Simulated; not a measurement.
**CH₃AsO: an energy map over bond length O1–C2 and angle O1–C2–H4**

A grid of calculations on CH₃AsO, SMILES O=C[AsH2], to see where the energy is lowest and how it rises around there.

Program: an electronic-structure code. Level of theory: RKS BHLYP-D4/def2-TZVP. These are calculated values, not measurements.

### 1 The starting structure

SMILES `O=C[AsH2]`, 6 atoms, charge 0, spin multiplicity 1.

Atoms are counted from 1 here; the program's logs count them from 0.

Bond lengths: O1–C2 1.206 Å, C2–As3 2.029 Å, C2–H4 1.133 Å, As3–H5 1.540 Å, As3–H6 1.535 Å. Angles: O1–C2–As3 124.8°, O1–C2–H4 122.2°, As3–C2–H4 112.9°, C2–As3–H5 92.0°, C2–As3–H6 92.9°, H5–As3–H6 93.6°.

Coordinates:

```tsv
atom	x (Å)	y (Å)	z (Å)
O1	-0.3163	-1.5189	0.9886
C2	-0.3444	-0.8447	-0.0105
As3	-0.3221	1.1835	-0.0389
H4	-0.4682	-1.2986	-1.0418
H5	0.8262	1.2113	-1.0645
H6	0.6247	1.2674	1.1670
```

This geometry comes from a loose relaxation at PBE in a small basis, which is not shown.

### 2 The minimum at this level

File input.yaml:

```yaml
crystal:
  periodic: [false, false, false]
  atoms:
    - { symbol: O, position_ang: [-0.316262, -1.51889, 0.988614] }
    - { symbol: C, position_ang: [-0.344399, -0.844714, -0.010522] }
    - { symbol: As, position_ang: [-0.322092, 1.183501, -0.038866] }
    - { symbol: H, position_ang: [-0.468191, -1.298589, -1.04177] }
    - { symbol: H, position_ang: [0.826235, 1.211321, -1.06447] }
    - { symbol: H, position_ang: [0.624709, 1.267371, 1.167014] }
basis:
  gaussian: { orbitals: def2-TZVP }
hamiltonian:
  xc: { name: BHLYP }
  dispersion: d4
output:
  forces: true
relax:
  f_tol: 0.003
  max_steps: 120
```

On the command line:

```
> dft run input.yaml --threads 1 --pin off --max-ram 2560MiB --backend cpu --events-out ev --progress --plain --runs-dir out
```

Output:

```text
Warning: RAYON_NUM_THREADS=1 ignored (pool sized by the plan → 1); use --threads N
The last accepted step is kept in <dir> (removed where the run ends without a failure and the disk answers)
Engine: dft, x86_64-unknown-linux-gnu
Functional definition: BHLYP
  parameter a = 0.5
  exchange = (1 - a)*b88_x + a*exact_x
  correlation = lyp_c
988 factors; their error is unknown
mean field evaluation 1: about -63968.3427 eV, gradient 4.2e1 eV
mean field evaluation 2: about -63963.5333 eV, gradient 6.7e1 eV
mean field evaluation 4: about -63971.7226 eV, gradient 3.4e0 eV
mean field evaluation 8: about -63972.2689 eV, gradient 8.1e-1 eV
mean field evaluation 16: about -63972.2694 eV, gradient 5.7e-5 eV
mean field -63972.26939051 eV, -2350.9375381396 hartree, gradient 1.4e-5 eV, S^2 0.000000; 0 other end points of the search recorded, 0 dependent functions left out
the calculation of the forces begins
reference -63972.26954712 eV, -2350.9375438949 hartree; 25, 25 occupied and 103, 103 virtual orbitals, 988 factors
relax step   1: F+E_penalty+E_count = -63972.38961340 eV  Δ(F+E_penalty+E_count) = +0.000e0 eV  max|allowed force component| = 1.833e0 eV/Å  Δτ_max = 0.0000 Å  (31 SCF iters, accepted)
these checks for a lower state are left out or cut short: starts, cluster_reference, orbital_swaps, neighbouring_geometries, increment
988 factors; their error is unknown
mean field -63972.29877837 eV, -2350.9386181237 hartree, gradient 1.0e-5 eV, S^2 0.000000; 0 other end points of the search recorded, 0 dependent functions left out
the calculation of the forces begins
reference -63972.29893362 eV, -2350.9386238288 hartree; 25, 25 occupied and 103, 103 virtual orbitals, 988 factors
relax step   2: F+E_penalty+E_count = -63972.41966514 eV  Δ(F+E_penalty+E_count) = -3.005e-2 eV  max|allowed force component| = 1.028e0 eV/Å  Δτ_max = 0.0576 Å  (36 SCF iters, accepted)
these checks for a lower state are left out or cut short: starts, cluster_reference, orbital_swaps, neighbouring_geometries, increment
988 factors; their error is unknown
mean field evaluation 32: about -63972.3251 eV, gradient 2.5e-5 eV
mean field -63972.32511587 eV, -2350.9395860087 hartree, gradient 2.5e-5 eV, S^2 0.000000; 0 other end points of the search recorded, 0 dependent functions left out
the calculation of the forces begins
reference -63972.32527177 eV, -2350.9395917380 hartree; 25, 25 occupied and 103, 103 virtual orbitals, 988 factors
relax step   3: F+E_penalty+E_count = -63972.44575457 eV  Δ(F+E_penalty+E_count) = -2.609e-2 eV  max|allowed force component| = 6.677e-1 eV/Å  Δτ_max = 0.0377 Å  (36 SCF iters, accepted)
these checks for a lower state are left out or cut short: starts, cluster_reference, orbital_swaps, neighbouring_geometries, increment
988 factors; their error is unknown
mean field -63972.33218737 eV, -2350.9398458818 hartree, gradient 1.4e-5 eV, S^2 0.000000; 0 other end points of the search recorded, 0 dependent functions left out
the calculation of the forces begins
reference -63972.33234259 eV, -2350.9398515859 hartree; 25, 25 occupied and 103, 103 virtual orbitals, 988 factors
relax step   4: F+E_penalty+E_count = -63972.45324091 eV  Δ(F+E_penalty+E_count) = -7.486e-3 eV  max|allowed force component| = 3.012e-1 eV/Å  Δτ_max = 0.0501 Å  (36 SCF iters, accepted)
these checks for a lower state are left out or cut short: starts, cluster_reference, orbital_swaps, neighbouring_geometries, increment
988 factors; their error is unknown
mean field -63972.33748643 eV, -2350.9400406185 hartree, gradient 2.1e-5 eV, S^2 0.000000; 0 other end points of the search recorded, 0 dependent functions left out
the calculation of the forces begins
reference -63972.33764192 eV, -2350.9400463329 hartree; 25, 25 occupied and 103, 103 virtual orbitals, 988 factors
relax step   5: F+E_penalty+E_count = -63972.45842782 eV  Δ(F+E_penalty+E_count) = -5.187e-3 eV  max|allowed force component| = 1.712e-1 eV/Å  Δτ_max = 0.0246 Å  (35 SCF iters, accepted)
these checks for a lower state are left out or cut short: starts, cluster_reference, orbital_swaps, neighbouring_geometries, increment
988 factors; their error is unknown
mean field -63972.33847289 eV, -2350.9400768704 hartree, gradient 1.1e-5 eV, S^2 0.000000; 0 other end points of the search recorded, 0 dependent functions left out
the calculation of the forces begins
reference -63972.33862854 eV, -2350.9400825902 hartree; 25, 25 occupied and 103, 103 virtual orbitals, 988 factors
relax step   6: F+E_penalty+E_count = -63972.45946478 eV  Δ(F+E_penalty+E_count) = -1.037e-3 eV  max|allowed force component| = 2.002e-1 eV/Å  Δτ_max = 0.0360 Å  (36 SCF iters, accepted)
these checks for a lower state are left out or cut short: starts, cluster_reference, orbital_swaps, neighbouring_geometries, increment
988 factors; their error is unknown
mean field -63972.34017802 eV, -2350.9401395327 hartree, gradient 2.0e-5 eV, S^2 0.000000; 0 other end points of the search recorded, 0 dependent functions left out
the calculation of the forces begins
reference -63972.34033402 eV, -2350.9401452654 hartree; 25, 25 occupied and 103, 103 virtual orbitals, 988 factors
relax step   7: F+E_penalty+E_count = -63972.46116019 eV  Δ(F+E_penalty+E_count) = -1.695e-3 eV  max|allowed force component| = 1.133e-1 eV/Å  Δτ_max = 0.0383 Å  (35 SCF iters, accepted)
these checks for a lower state are left out or cut short: starts, cluster_reference, orbital_swaps, neighbouring_geometries, increment
988 factors; their error is unknown
mean field evaluation 64: about -63972.3408 eV, gradient 3.5e-4 eV
mean field -63972.34078463 eV, -2350.9401618250 hartree, gradient 2.1e-5 eV, S^2 0.000000; 0 other end points of the search recorded, 0 dependent functions left out
the calculation of the forces begins
reference -63972.34094064 eV, -2350.9401675585 hartree; 25, 25 occupied and 103, 103 virtual orbitals, 988 factors
relax step   8: F+E_penalty+E_count = -63972.46179770 eV  Δ(F+E_penalty+E_count) = -6.375e-4 eV  max|allowed force component| = 7.077e-2 eV/Å  Δτ_max = 0.0073 Å  (35 SCF iters, accepted)
these checks for a lower state are left out or cut short: starts, cluster_reference, orbital_swaps, neighbouring_geometries, increment
988 factors; their error is unknown
mean field -63972.34084224 eV, -2350.9401639423 hartree, gradient 1.3e-5 eV, S^2 0.000000; 0 other end points of the search recorded, 0 dependent functions left out
the calculation of the forces begins
reference -63972.34099825 eV, -2350.9401696757 hartree; 25, 25 occupied and 103, 103 virtual orbitals, 988 factors
relax step   9: F+E_penalty+E_count = -63972.46186677 eV  Δ(F+E_penalty+E_count) = -6.907e-5 eV  max|allowed force component| = 3.795e-3 eV/Å  Δτ_max = 0.0024 Å  (36 SCF iters, accepted)
these checks for a lower state are left out or cut short: starts, cluster_reference, orbital_swaps, neighbouring_geometries, increment
988 factors; their error is unknown
mean field -63972.34084137 eV, -2350.9401639102 hartree, gradient 1.3e-5 eV, S^2 0.000000; 0 other end points of the search recorded, 0 dependent functions left out
the calculation of the forces begins
reference -63972.34099738 eV, -2350.9401696436 hartree; 25, 25 occupied and 103, 103 virtual orbitals, 988 factors
relax step  10: F+E_penalty+E_count = -63972.46186741 eV  Δ(F+E_penalty+E_count) = -6.336e-7 eV  max|allowed force component| = 3.442e-3 eV/Å  Δτ_max = 0.0004 Å  (35 SCF iters, accepted)
these checks for a lower state are left out or cut short: starts, cluster_reference, orbital_swaps, neighbouring_geometries, increment
988 factors; their error is unknown
mean field -63972.34084124 eV, -2350.9401639056 hartree, gradient 1.2e-5 eV, S^2 0.000000; 0 other end points of the search recorded, 0 dependent functions left out
the calculation of the forces begins
reference -63972.34099726 eV, -2350.9401696390 hartree; 25, 25 occupied and 103, 103 virtual orbitals, 988 factors
relax step  11: F+E_penalty+E_count = -63972.46186798 eV  Δ(F+E_penalty+E_count) = -5.743e-7 eV  max|allowed force component| = 4.410e-4 eV/Å  Δτ_max = 0.0002 Å  (35 SCF iters, accepted)
988 factors; their error is unknown
mean field evaluation 96: about -63968.3540 eV, gradient 4.3e1 eV
mean field -63972.34084124 eV, -2350.9401639056 hartree, gradient 1.3e-5 eV, S^2 0.000000; 1 other end points of the search recorded, 0 dependent functions left out
the calculation of the forces begins
reference -63972.34099726 eV, -2350.9401696390 hartree; 25, 25 occupied and 103, 103 virtual orbitals, 988 factors
Total energy: -63972.46202400 eV, -2350.9446172897 hartree
Atom 0 at    -0.394040    -1.492556     0.970903 Å, force     0.000131    -0.000211     0.000312 eV/Å
Atom 1 at    -0.347177    -0.834710    -0.013135 Å, force    -0.000390    -0.000042    -0.000356 eV/Å
Atom 2 at    -0.298961     1.152422    -0.011243 Å, force    -0.000096     0.000441     0.000130 eV/Å
Atom 3 at    -0.396711    -1.297860    -1.011997 Å, force     0.000232    -0.000026     0.000100 eV/Å
Atom 4 at     0.770627     1.228033    -1.076053 Å, force     0.000114     0.000005    -0.000104 eV/Å
Atom 5 at     0.666262     1.244671     1.141526 Å, force     0.000009    -0.000167    -0.000083 eV/Å
Dipole moment:     0.096089     0.253301    -0.373786 e Å
```

It took 28 s on 1 thread of Intel Xeon 6975P-C (Granite Rapids), shared host; peak memory 0.27 GiB.

Step by step:

```tsv
step	energy from step 1 (eV)	largest force component (eV/Å)
1	0.0000	1.8334
2	-0.0301	1.0283
3	-0.0561	0.6677
4	-0.0636	0.3012
5	-0.0688	0.1712
6	-0.0699	0.2002
7	-0.0715	0.1133
8	-0.0722	0.0708
9	-0.0723	0.0038
10	-0.0723	0.0034
11	-0.0723	0.0004
```

Close pairs (by a distance rule), those that changed most:

```tsv
bond	before (Å)	after (Å)	change (Å)
C2–As3	2.029	1.988	-0.041
C2–H4	1.133	1.102	-0.031
As3–H6	1.535	1.506	-0.029
As3–H5	1.540	1.511	-0.029
O1–C2	1.206	1.185	-0.021
```

### 3 Setting up the map

First coordinate, bond length O1–C2: 15 values from 0.971 to 1.777 Å. Second coordinate, angle O1–C2–H4: 15 values from 76.2 to 166.2 °.

Nothing else is relaxed (all other coordinates rigid). Energies count from the relaxed molecule at the same level.

Below, 3 of the grid's runs; all are launched alike.

### 4 Point bond length O1–C2 = 1.202 Å, angle O1–C2–H4 = 121.2°

File input.yaml:

```yaml
crystal:
  periodic: [false, false, false]
  atoms:
    - { symbol: O, position_ang: [-0.394006, -1.492188, 0.97115] }
    - { symbol: C, position_ang: [-0.346489, -0.82505, -0.027585] }
    - { symbol: As, position_ang: [-0.298272, 1.162082, -0.025693] }
    - { symbol: H, position_ang: [-0.396023, -1.2882, -1.026447] }
    - { symbol: H, position_ang: [0.771315, 1.237693, -1.090503] }
    - { symbol: H, position_ang: [0.66695, 1.254331, 1.127076] }
basis:
  gaussian: { orbitals: def2-TZVP }
hamiltonian:
  xc: { name: BHLYP }
  dispersion: d4
output:
  forces: true
```

On the command line:

```
> dft run input.yaml --threads 1 --pin off --max-ram 2560MiB --backend cpu --events-out ev --progress --plain --runs-dir out
```

Output:

```text
Warning: RAYON_NUM_THREADS=1 ignored (pool sized by the plan → 1); use --threads N
[... 5 set-up lines as earlier in the session ...]
988 factors; their error is unknown
mean field evaluation 1: about -63968.3079 eV, gradient 4.3e1 eV
mean field evaluation 2: about -63963.7161 eV, gradient 6.7e1 eV
mean field evaluation 4: about -63971.7804 eV, gradient 3.4e0 eV
mean field evaluation 8: about -63972.3271 eV, gradient 8.0e-1 eV
mean field evaluation 16: about -63972.3276 eV, gradient 5.6e-5 eV
mean field -63972.32757614 eV, -2350.9396764221 hartree, gradient 2.0e-5 eV, S^2 0.000000; 0 other end points of the search recorded, 0 dependent functions left out
the calculation of the forces begins
reference -63972.32773236 eV, -2350.9396821632 hartree; 25, 25 occupied and 103, 103 virtual orbitals, 988 factors
Total energy: -63972.44861865 eV, -2350.9441246525 hartree
Atom 0 at    -0.394006    -1.492188     0.971150 Å, force     0.054574     0.826361    -1.265778 eV/Å
Atom 1 at    -0.346489    -0.825050    -0.027585 Å, force    -0.046779    -0.727139     1.160350 eV/Å
Atom 2 at    -0.298272     1.162082    -0.025693 Å, force    -0.000782    -0.075839     0.026845 eV/Å
Atom 3 at    -0.396023    -1.288200    -1.026447 Å, force    -0.003265    -0.021464     0.081628 eV/Å
Atom 4 at     0.771315     1.237693    -1.090503 Å, force    -0.000329    -0.004184    -0.001393 eV/Å
Atom 5 at     0.666950     1.254331     1.127076 Å, force    -0.003419     0.002267    -0.001653 eV/Å
Dipole moment:     0.097977     0.274001    -0.388681 e Å
```

It took 2.2 s on 1 thread of Intel Xeon 6975P-C (Granite Rapids), shared host; peak memory 0.25 GiB.

Energy on the map's scale: 1.3 kJ/mol.

[end of part 1 of 2]
